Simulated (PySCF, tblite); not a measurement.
# C6H15BOSi: geometry, infrared bands and NMR shifts

Wanted: the infrared bands and NMR shifts of C6H15BOSi (`CB[C@H](C)C/C=C\O[SiH3]`), by calculation.

Computed with tblite 0.8.0 and PySCF 2.14.0, with density-fitted response routines of our own, on a single molecule in the gas phase. Atoms are numbered from 0 throughout.

### Step 1. The starting structure

24 atoms, charge 0, multiplicity 1; geometry from: force field or distance geometry start.

Bonds of the start (Å): C0–B1 1.57, B1–C2 1.61, C2–C3 1.53, C2–C4 1.53, C4–C5 1.51, C5–C6 1.34, C6–O7 1.40, O7–Si8 1.74, C0–H9 1.12, C0–H10 1.10, C0–H11 1.12, B1–H12 1.20, C2–H13 1.12, C3–H14 1.12, C3–H15 1.10, C3–H16 1.11, C4–H17 1.11, C4–H18 1.12, C5–H19 1.07, C6–H20 1.08, Si8–H21 1.46, Si8–H22 1.47, Si8–H23 1.46.

### Step 2. Optimising the geometry with GFN2-xTB

What the job is given:

```
{"job": {"kind": "relax", "xc": "GFN2-xTB", "basis": "xTB"}, "charge": 0, "multiplicity": 1}
C     -3.314400     1.851200    -0.358200
B     -2.445800     0.768700     0.377800
C     -1.438700    -0.190100    -0.434400
C     -1.872600    -1.642900    -0.262000
C      0.004500     0.047200     0.028100
C      1.000600    -0.611600    -0.894400
C      2.315100    -0.566500    -0.647300
O      2.813900     0.092500     0.486700
Si     4.519200     0.145300     0.819500
H     -3.940500     2.405900     0.388000
H     -2.662800     2.564400    -0.892000
H     -3.995400     1.350500    -1.086100
H     -2.518900     0.658500     1.572700
H     -1.534100     0.077400    -1.517200
H     -1.793100    -1.947500     0.814400
H     -1.234600    -2.320300    -0.851000
H     -2.921200    -1.789900    -0.585100
H      0.139100    -0.340900     1.056600
H      0.222000     1.144000     0.033200
H      0.671900    -1.126600    -1.775400
H      2.992400    -1.049900    -1.328000
H      5.031400    -1.216500     0.972700
H      5.215100     0.822500    -0.280700
H      4.735100     0.894300     2.059900
```

The run is started by

```bash
$ OMP_NUM_THREADS=1 python probes_run.py task.json out
```

The driver reads the jobs from task.json and runs them one after another.

Standard output:

```text
step      E/eV     max force
  0    -748.96811    2.184
  1    -749.16593    1.352
  2    -749.25345    0.857
  3    -749.28541    0.538
  4    -749.30546    0.426
  5    -749.31670    0.386
  6    -749.33143    0.331
  7    -749.34749    0.314
  8    -749.36009    0.244
  9    -749.36631    0.152
 10    -749.36983    0.112
 11    -749.37294    0.196
 12    -749.37654    0.210
 13    -749.37959    0.135
 14    -749.38170    0.087
 15    -749.38332    0.087
 16    -749.38492    0.106
 17    -749.38639    0.097
 18    -749.38756    0.071
 19    -749.38853    0.069
 20    -749.38948    0.073
 21    -749.39047    0.078
 22    -749.39151    0.085
 23    -749.39264    0.073
 24    -749.39394    0.084
 25    -749.39530    0.077
 26    -749.39643    0.067
 27    -749.39722    0.067
 28    -749.39786    0.058
 29    -749.39846    0.051
 30    -749.39896    0.041
 31    -749.39929    0.037
 32    -749.39950    0.034
 33    -749.39967    0.032
 34    -749.39986    0.034
 35    -749.40006    0.033
 36    -749.40029    0.047
 37    -749.40057    0.053
 38    -749.40090    0.058
 39    -749.40126    0.051
 40    -749.40161    0.034
 41    -749.40191    0.028
 42    -749.40216    0.033
 43    -749.40235    0.032
 44    -749.40251    0.030
 45    -749.40266    0.030
 46    -749.40285    0.043
 47    -749.40314    0.063
 48    -749.40353    0.067
 49    -749.40395    0.049
 50    -749.40432    0.040
 51    -749.40458    0.027
 52    -749.40477    0.028
 53    -749.40490    0.022
 54    -749.40500    0.020
 55    -749.40509    0.021
 56    -749.40521    0.027
 57    -749.40536    0.032
 58    -749.40552    0.027
 59    -749.40567    0.029
 60    -749.40583    0.032
 61    -749.40602    0.031
 62    -749.40625    0.030
 63    -749.40649    0.034
 64    -749.40669    0.030
 65    -749.40683    0.023
 66    -749.40692    0.020
 67    -749.40700    0.018
 68    -749.40705    0.014
 69    -749.40709    0.011
 70    -749.40712    0.011
 71    -749.40716    0.013
 72    -749.40721    0.019
 73    -749.40729    0.024
 74    -749.40741    0.025
 75    -749.40755    0.028
 76    -749.40770    0.028
 77    -749.40789    0.035
 78    -749.40817    0.048
 79    -749.40858    0.054
 80    -749.40905    0.050
 81    -749.40946    0.044
 82    -749.40979    0.036
 83    -749.41007    0.037
 84    -749.41030    0.032
 85    -749.41050    0.028
 86    -749.41068    0.033
 87    -749.41090    0.039
 88    -749.41120    0.055
 89    -749.41156    0.044
 90    -749.41189    0.051
 91    -749.41208    0.070
 92    -749.41255    0.048
 93    -749.41324    0.057
 94    -749.41495    0.064
 95    -749.41389    0.208
 96    -749.41647    0.098
 97    -749.41712    0.083
 98    -749.41713    0.180
 99    -749.41905    0.051
100    -749.41957    0.055
101    -749.42054    0.079
102    -749.42090    0.063
103    -749.42139    0.053
104    -749.42223    0.061
105    -749.42359    0.070
106    -749.42474    0.068
107    -749.42556    0.063
108    -749.42655    0.060
109    -749.42770    0.072
110    -749.42892    0.091
111    -749.43016    0.070
112    -749.43116    0.069
113    -749.43235    0.067
114    -749.43377    0.078
115    -749.43546    0.075
116    -749.43679    0.092
117    -749.43806    0.096
118    -749.43962    0.094
119    -749.44223    0.101
120    -749.44471    0.113
121    -749.44597    0.071
122    -749.44669    0.050
123    -749.44723    0.045
124    -749.44784    0.052
125    -749.44850    0.069
126    -749.44905    0.054
127    -749.44948    0.047
128    -749.44988    0.035
129    -749.45013    0.040
130    -749.45050    0.036
131    -749.45074    0.027
132    -749.45093    0.028
133    -749.45109    0.029
134    -749.45127    0.026
135    -749.45146    0.029
136    -749.45162    0.028
137    -749.45173    0.032
138    -749.45184    0.034
139    -749.45199    0.036
140    -749.45223    0.043
141    -749.45255    0.040
142    -749.45283    0.042
143    -749.45304    0.040
144    -749.45323    0.038
145    -749.45347    0.038
146    -749.45378    0.040
147    -749.45409    0.037
148    -749.45432    0.027
149    -749.45451    0.035
150    -749.45468    0.034
151    -749.45486    0.028
152    -749.45500    0.021
153    -749.45511    0.025
154    -749.45521    0.024
155    -749.45535    0.023
156    -749.45546    0.026
157    -749.45558    0.027
158    -749.45573    0.033
159    -749.45594    0.034
160    -749.45625    0.038
161    -749.45663    0.039
162    -749.45704    0.044
163    -749.45748    0.063
164    -749.45800    0.067
165    -749.45861    0.057
166    -749.45915    0.044
167    -749.45952    0.033
168    -749.45972    0.032
169    -749.45986    0.032
170    -749.46006    0.031
171    -749.46037    0.028
172    -749.46062    0.030
173    -749.46083    0.037
174    -749.46098    0.034
175    -749.46113    0.034
176    -749.46131    0.034
177    -749.46149    0.029
178    -749.46166    0.027
179    -749.46180    0.033
180    -749.46193    0.031
181    -749.46210    0.028
182    -749.46231    0.027
183    -749.46248    0.046
184    -749.46270    0.049
185    -749.46292    0.049
186    -749.46320    0.043
187    -749.46347    0.034
188    -749.46382    0.045
189    -749.46422    0.051
190    -749.46471    0.061
191    -749.46469    0.112
192    -749.46538    0.120
193    -749.46602    0.069
194    -749.46656    0.036
195    -749.46709    0.091
196    -749.46768    0.065
197    -749.46804    0.038
198    -749.46869    0.046
199    -749.46895    0.039
200    -749.46933    0.039
201    -749.46985    0.045
202    -749.47035    0.049
203    -749.47073    0.061
204    -749.47111    0.042
205    -749.47140    0.029
206    -749.47163    0.027
207    -749.47187    0.033
208    -749.47215    0.034
209    -749.47243    0.036
210    -749.47274    0.040
211    -749.47308    0.044
212    -749.47343    0.043
213    -749.47367    0.068
214    -749.47397    0.035
215    -749.47421    0.035
216    -749.47450    0.031
217    -749.47482    0.034
218    -749.47520    0.036
219    -749.47554    0.035
220    -749.47583    0.035
221    -749.47612    0.041
222    -749.47642    0.040
223    -749.47670    0.047
224    -749.47695    0.048
225    -749.47723    0.041
226    -749.47759    0.045
227    -749.47795    0.038
228    -749.47823    0.039
229    -749.47847    0.044
230    -749.47875    0.040
231    -749.47911    0.058
232    -749.47960    0.051
233    -749.48014    0.064
234    -749.48066    0.043
235    -749.48103    0.075
236    -749.48151    0.055
237    -749.48207    0.039
238    -749.48269    0.034
239    -749.48305    0.052
240    -749.48323    0.050
241    -749.48343    0.044
242    -749.48354    0.030
243    -749.48363    0.015
244    -749.48370    0.017
245    -749.48376    0.018
246    -749.48383    0.019
247    -749.48391    0.022
248    -749.48398    0.018
249    -749.48404    0.017
250    -749.48409    0.015
251    -749.48414    0.022
252    -749.48420    0.020
253    -749.48425    0.017
254    -749.48430    0.015
255    -749.48434    0.018
256    -749.48438    0.014
257    -749.48440    0.011
258    -749.48442    0.008
```

Relaxation path: (not every step is listed)

| step | energy from step 0 (eV) | largest force (eV/Å) |
| --- | --- | --- |
| 0 | 0.0000 | 2.1840 |
| 1 | -0.1978 | 1.3524 |
| 2 | -0.2853 | 0.8573 |
| 3 | -0.3173 | 0.5382 |
| 4 | -0.3374 | 0.4260 |
| 5 | -0.3486 | 0.3859 |
| 6 | -0.3633 | 0.3308 |
| 7 | -0.3794 | 0.3142 |
| 8 | -0.3920 | 0.2445 |
| 32 | -0.4314 | 0.0337 |
| 56 | -0.4371 | 0.0268 |
| 80 | -0.4409 | 0.0499 |
| 104 | -0.4541 | 0.0608 |
| 128 | -0.4818 | 0.0351 |
| 152 | -0.4869 | 0.0206 |
| 176 | -0.4932 | 0.0345 |
| 200 | -0.5012 | 0.0388 |
| 224 | -0.5088 | 0.0475 |
| 248 | -0.5159 | 0.0179 |
| 253 | -0.5161 | 0.0168 |
| 254 | -0.5162 | 0.0148 |
| 255 | -0.5162 | 0.0175 |
| 256 | -0.5163 | 0.0142 |
| 257 | -0.5163 | 0.0114 |
| 258 | -0.5163 | 0.0082 |

Close pairs (by a distance rule), those that changed most:

| bond | before (Å) | after (Å) | change (Å) |
| --- | --- | --- | --- |
| O7–Si8 | 1.738 | 1.622 | -0.116 |
| C6–O7 | 1.403 | 1.351 | -0.052 |
| C3–H14 | 1.121 | 1.087 | -0.034 |
| C0–H9 | 1.121 | 1.089 | -0.032 |
| B1–H12 | 1.202 | 1.173 | -0.030 |
| B1–C2 | 1.610 | 1.584 | -0.026 |
| C4–H18 | 1.118 | 1.093 | -0.025 |
| C0–H11 | 1.115 | 1.091 | -0.024 |

The next job starts from the end point, and lists it.

### Step 3. Vibrational analysis with GFN2-xTB

What the job is given:

```
{"job": {"kind": "ir", "xc": "GFN2-xTB", "basis": "xTB"}, "charge": 0, "multiplicity": 1}
C     -3.335839     1.676022    -0.404734
B     -2.451467     0.640040     0.376745
C     -1.355226    -0.215449    -0.382022
C     -0.994547    -1.535041     0.304783
C     -0.086250     0.669761    -0.505715
C      0.948005     0.030590    -1.374567
C      2.133921    -0.385033    -0.949831
O      2.533897    -0.260945     0.334747
Si     3.943853    -0.546212     1.083695
H     -3.377921     2.641477     0.097500
H     -3.033276     1.842390    -1.435969
H     -4.365137     1.314994    -0.426317
H     -2.598835     0.517804     1.533618
H     -1.674019    -0.444299    -1.406419
H     -0.623741    -1.349707     1.310042
H     -0.222948    -2.064464    -0.251708
H     -1.870321    -2.176995     0.375346
H      0.333283     0.840392     0.485993
H     -0.366612     1.635161    -0.935342
H      0.693072    -0.116596    -2.413251
H      2.846755    -0.848261    -1.622736
H      4.411488    -1.911001     0.825224
H      4.972298     0.389830     0.620376
H      3.527831    -0.324695     2.458214
```

Standard output:

```text
mode    cm-1     km/mol
  1      12.3      0.98
  2      25.2      0.13
  3      39.5      0.33
  4      45.3      0.89
  5      81.6      2.34
  6     108.7      0.66
  7     124.2      0.14
  8     160.9      1.32
  9     202.1      0.40
 10     210.1      0.66
 11     251.7      0.21
 12     306.5      0.40
 13     332.2      3.14
 14     428.3      0.52
 15     492.7      4.53
 16     569.7     11.06
 17     599.1     74.71
 18     609.2      2.07
 19     631.8     70.90
 20     746.8    201.30
 21     769.2     16.23
 22     797.0     96.78
 23     804.4    170.39
 24     810.2     63.99
 25     824.7     46.09
 26     840.0    501.42
 27     875.7      6.65
 28     901.8     12.79
 29     919.6     18.92
 30     934.8     23.29
 31    1012.1     15.62
 32    1038.3      9.40
 33    1069.6      3.65
 34    1092.7    118.83
 35    1107.4     47.51
 36    1135.8    116.13
 37    1166.1    264.36
 38    1204.1     41.17
 39    1236.8      9.49
 40    1273.1    145.67
 41    1308.6      6.04
 42    1329.8     19.73
 43    1354.8     75.70
 44    1381.3     35.49
 45    1411.8      0.89
 46    1466.9      2.59
 47    1483.0      1.72
 48    1493.4      3.68
 49    1505.1      2.52
 50    1508.6      4.13
 51    1709.2     81.14
 52    2222.2    410.97
 53    2253.2    235.17
 54    2354.2    242.12
 55    2622.7    130.36
 56    2911.8     47.59
 57    2951.4     44.25
 58    2991.6     20.85
 59    3001.9     20.24
 60    3013.4     70.69
 61    3015.8     20.28
 62    3017.4     35.58
 63    3027.4     54.15
 64    3033.5     34.44
 65    3038.1     34.52
 66    3085.7     47.47
```

Which atoms move in the most intense modes:

| cm⁻¹ | km/mol | atoms |
| --- | --- | --- |
| 747 | 201.3 | H23 58 %, H21 18 %, H22 16 % |
| 804 | 170.4 | H22 19 %, H21 16 %, H23 14 % |
| 840 | 501.4 | H22 23 %, H21 22 %, Si8 19 %, H23 10 % |
| 1166 | 264.4 | B1 20 %, O7 12 % |
| 1273 | 145.7 | H19 34 %, H20 19 %, O7 12 % |
| 2222 | 411.0 | H22 50 %, H21 45 % |
| 2253 | 235.2 | H21 51 %, H22 46 % |
| 2354 | 242.1 | H23 97 % |

### Step 4. Shielding tensors: PBE0/pcSseg-1

Settings changed since step 3:

```diff
@@ -1,2 +1,2 @@
-{"job": {"kind": "ir", "xc": "GFN2-xTB", "basis": "xTB"}, "charge": 0, "multiplicity": 1}
+{"job": {"kind": "nmr", "xc": "PBE0", "basis": "pcSseg-1"}, "charge": 0, "multiplicity": 1}
 C     -3.335839     1.676022    -0.404734
```

Method: GIAO PBE0/pcSseg-1 NMR shielding, non-relativistic, gas phase.

Standard output:

```text
coarse grid: 19616 points
cycle   1  E = -626.4558427762  dE =  8.621e-01  |g| = 7.390e-01  |ddm| = 4.223e+00
cycle   2  E = -626.3573636563  dE =  9.848e-02  |g| = 1.036e+00  |ddm| = 1.570e+00
cycle   3  E = -626.5701630588  dE = -2.128e-01  |g| = 1.222e-01  |ddm| = 1.045e+00
cycle   4  E = -626.5726204160  dE = -2.457e-03  |g| = 4.660e-02  |ddm| = 1.252e-01
cycle   5  E = -626.5730578519  dE = -4.374e-04  |g| = 1.875e-02  |ddm| = 5.276e-02
cycle   6  E = -626.5731404685  dE = -8.262e-05  |g| = 4.688e-03  |ddm| = 1.904e-02
cycle   7  E = -626.5731456923  dE = -5.224e-06  |g| = 5.184e-04  |ddm| = 3.899e-03
final grid: 182176 points
cycle   8  E = -626.6352134176  dE = -5.128e-05  |g| = 1.130e-02  |ddm| = 3.885e-02
cycle   9  E = -626.6351919338  dE =  2.148e-05  |g| = 1.537e-02  |ddm| = 2.036e-02
cycle  10  E = -626.6352406401  dE = -4.871e-05  |g| = 2.328e-03  |ddm| = 1.300e-02
cycle  11  E = -626.6352418565  dE = -1.216e-06  |g| = 2.770e-04  |ddm| = 2.166e-03
cycle  12  E = -626.6352418706  dE = -1.409e-08  |g| = 1.266e-04  |ddm| = 3.132e-04
cycle  13  E = -626.6352418741  dE = -3.517e-09  |g| = 3.845e-05  |ddm| = 1.256e-04
cycle  14  E = -626.6352418744  dE = -3.356e-10  |g| = 7.437e-06  |ddm| = 3.790e-05
converged SCF energy = -626.6352418744

GIAO shielding tensors (ppm)
atom      isotropic    diamagn.    paramagn.     s11        s22        s33       span
  0 C      171.182     252.265     -81.083    147.097    181.400    185.048     37.951
  1 B        8.614     191.931    -183.317    -66.982    -22.660    115.484    182.466
  2 C      147.733     252.263    -104.530    128.340    153.263    161.597     33.256
  3 C      168.448     248.397     -79.949    152.799    166.721    185.823     33.024
  4 C      162.306     250.707     -88.401    147.154    155.447    184.318     37.163
  5 C       67.845     258.048    -190.203    -34.496     93.417    144.614    179.111
  6 C       39.923     248.200    -208.276    -62.819     76.892    105.696    168.515
  7 O      252.301     406.446    -154.145    146.304    257.453    353.145    206.841
  8 Si     386.835     880.615    -493.779    342.315    352.565    465.626    123.310
  9 H       30.503      28.986       1.517     27.360     27.943     36.207      8.848
 10 H       30.512      32.398      -1.886     26.936     31.107     33.493      6.558
 11 H       30.903      27.223       3.679     26.977     28.660     37.071     10.094
 12 H       23.943      31.276      -7.332     17.101     26.871     27.858     10.757
 13 H       30.404      34.689      -4.285     26.320     29.460     35.433      9.113
 14 H       30.820      32.809      -1.989     27.073     28.883     36.505      9.432
 15 H       30.220      32.360      -2.140     25.718     30.341     34.600      8.882
 16 H       30.606      30.795      -0.190     26.151     28.064     37.601     11.450
 17 H       29.359      34.754      -5.395     24.779     29.191     34.107      9.328
 18 H       30.037      33.975      -3.938     24.010     29.522     36.579     12.569
 19 H       26.977      33.045      -6.068     24.236     27.152     29.542      5.306
 20 H       25.128      29.658      -4.530     21.705     25.448     28.230      6.525
 21 H       26.633      28.511      -1.879     23.477     25.071     31.349      7.872
 22 H       26.698      28.095      -1.397     23.374     24.856     31.864      8.490
 23 H       26.751      29.893      -3.141     22.791     25.956     31.507      8.716
```

Run time: 65 s. Hardware: 1 thread of Arm Neoverse V1, shared host; peak memory 1.1 GiB.

Shifts follow as δ = σ(reference) − σ, with reference shieldings (ppm) from runs at the same level and on the same kind of geometry: 1H TMS 31.72, 13C TMS 186.9, 29Si TMS 349.2, 17O H2O 336.1, 11B BF3·OEt2 100.1. The references are single molecules in the gas phase, so shifts against H2O, NH3, PH3, H3PO4 or CFCl3 are not on the usual liquid scales and can be off by tens of ppm. Atoms listed in one row are averaged.

| atoms | environment | σ (ppm) | δ (ppm) | δ scaled to CDCl3 |
| --- | --- | --- | --- | --- |
| C6 | alkene carbon bearing oxygen | 39.9 | 147.0 | 141.6 |
| C5 | β carbon of an enol-ether or enamine type C=C | 67.8 | 119.1 | 114.3 |
| C2 | sp3 CH bonded to B | 147.7 | 39.2 | 36.3 |
| C4 | allylic sp3 CH2 | 162.3 | 24.6 | 22.1 |
| C3 | methyl carbon | 168.4 | 18.5 | 16.1 |
| C0 | methyl carbon bonded to B | 171.2 | 15.7 | 13.5 |
| H12 | hydrogen on a boron bonded to 2 C | 23.94 | 7.77 | – |
| H20 | hydrogen on an alkene carbon bearing oxygen | 25.13 | 6.59 | 6.32 |
| H21, H22, H23 | hydrogen on a silicon bonded to O | 26.69 | 5.02 | – |
| H19 | hydrogen on a β carbon of an enol-ether or enamine type C=C | 26.98 | 4.74 | 4.57 |
| H17 | hydrogen on an allylic sp3 CH2 | 29.36 | 2.36 | 2.33 |
| H18 | hydrogen on an allylic sp3 CH2 | 30.04 | 1.68 | 1.69 |
| H13 | hydrogen on an sp3 CH bonded to B | 30.40 | 1.31 | 1.34 |
| H14, H15, H16 | hydrogen on a methyl carbon | 30.55 | 1.17 | 1.21 |
| H9, H10, H11 | hydrogen on a methyl carbon bonded to B | 30.64 | 1.08 | 1.12 |
| B1 | boron bonded to 2 C, H | 8.6 | 91.5 | – |
| O7 | oxygen bonded to C, Si | 252.3 | 83.8 | – |
| Si8 | silicon bonded to O, 3 H | 386.8 | -37.7 | – |

The scaled column applies a straight-line fit of computed shieldings to shifts measured in CDCl3 (root-mean-square error 0.16 ppm for H, 1.9 ppm for C).

Charges from the same density, by scheme (e):

| atoms | Mulliken | IAO | Hirshfeld | ESP fit |
| --- | --- | --- | --- | --- |
| C0 | -0.52 | -0.58 | -0.20 | -0.73 |
| B1 | 0.34 | 0.22 | 0.19 | 0.43 |
| C2 | -0.51 | -0.23 | -0.09 | 0.14 |
| C3 | -0.19 | -0.41 | -0.13 | -0.51 |
| C4 | -0.15 | -0.25 | -0.06 | 0.07 |
| C5 | -0.25 | -0.20 | -0.07 | -0.39 |
| C6 | 0.21 | 0.04 | 0.02 | -0.08 |
| O7 | -0.60 | -0.60 | -0.19 | -0.19 |
| Si8 | 0.70 | 0.88 | 0.40 | 0.56 |

Mayer bond orders: C0–B1 1.06, B1–C2 0.96, C2–C3 1.04, C2–C4 0.99, C4–C5 1.04, C5–C6 1.88, C6–O7 0.97, O7–Si8 0.93.

### Step 5. Outcome

| quantity | value |
| --- | --- |
| strongest single infrared mode (GFN2-xTB) | 840 cm⁻¹, 501 km/mol |
| zero-point energy (GFN2-xTB) | 120.5 kcal/mol |
| 13C shifts against TMS (PBE0/pcSseg-1) | 147.0, 119.1, 39.2, 24.6, 18.5, 15.7 ppm |
| 1H shifts against TMS (PBE0/pcSseg-1, means over atoms taken as alike) | 7.77, 6.59, 5.02, 4.74, 2.36, 1.68, 1.31, 1.17, 1.08 ppm |
| 11B shifts against BF3·OEt2 (PBE0/pcSseg-1) | 91.5 ppm |
| 17O shifts against H2O (PBE0/pcSseg-1) | 83.8 ppm |
| 29Si shifts against TMS (PBE0/pcSseg-1) | -37.7 ppm |

Relaxing lowered the energy by 0.516 eV in 258 steps; the close pair that moved most is O7–Si8, from 1.738 to 1.622 Å. No mode is imaginary among the 66: a minimum at this level. The strongest single mode, at 840 cm⁻¹, is carried by H22, H21, Si8, H23. Unscaled tight-binding wavenumbers are off by several per cent, some by more. Its intensities can rank the bands wrongly. The most deshielded carbon is C6 (alkene carbon bearing oxygen), at 147.0 ppm: an sp2 carbon further deshielded by the attached heteroatom. At PBE0/pcSseg-1: The widest tensor belongs to O7: span 207 ppm, with a paramagnetic part of -154 ppm.
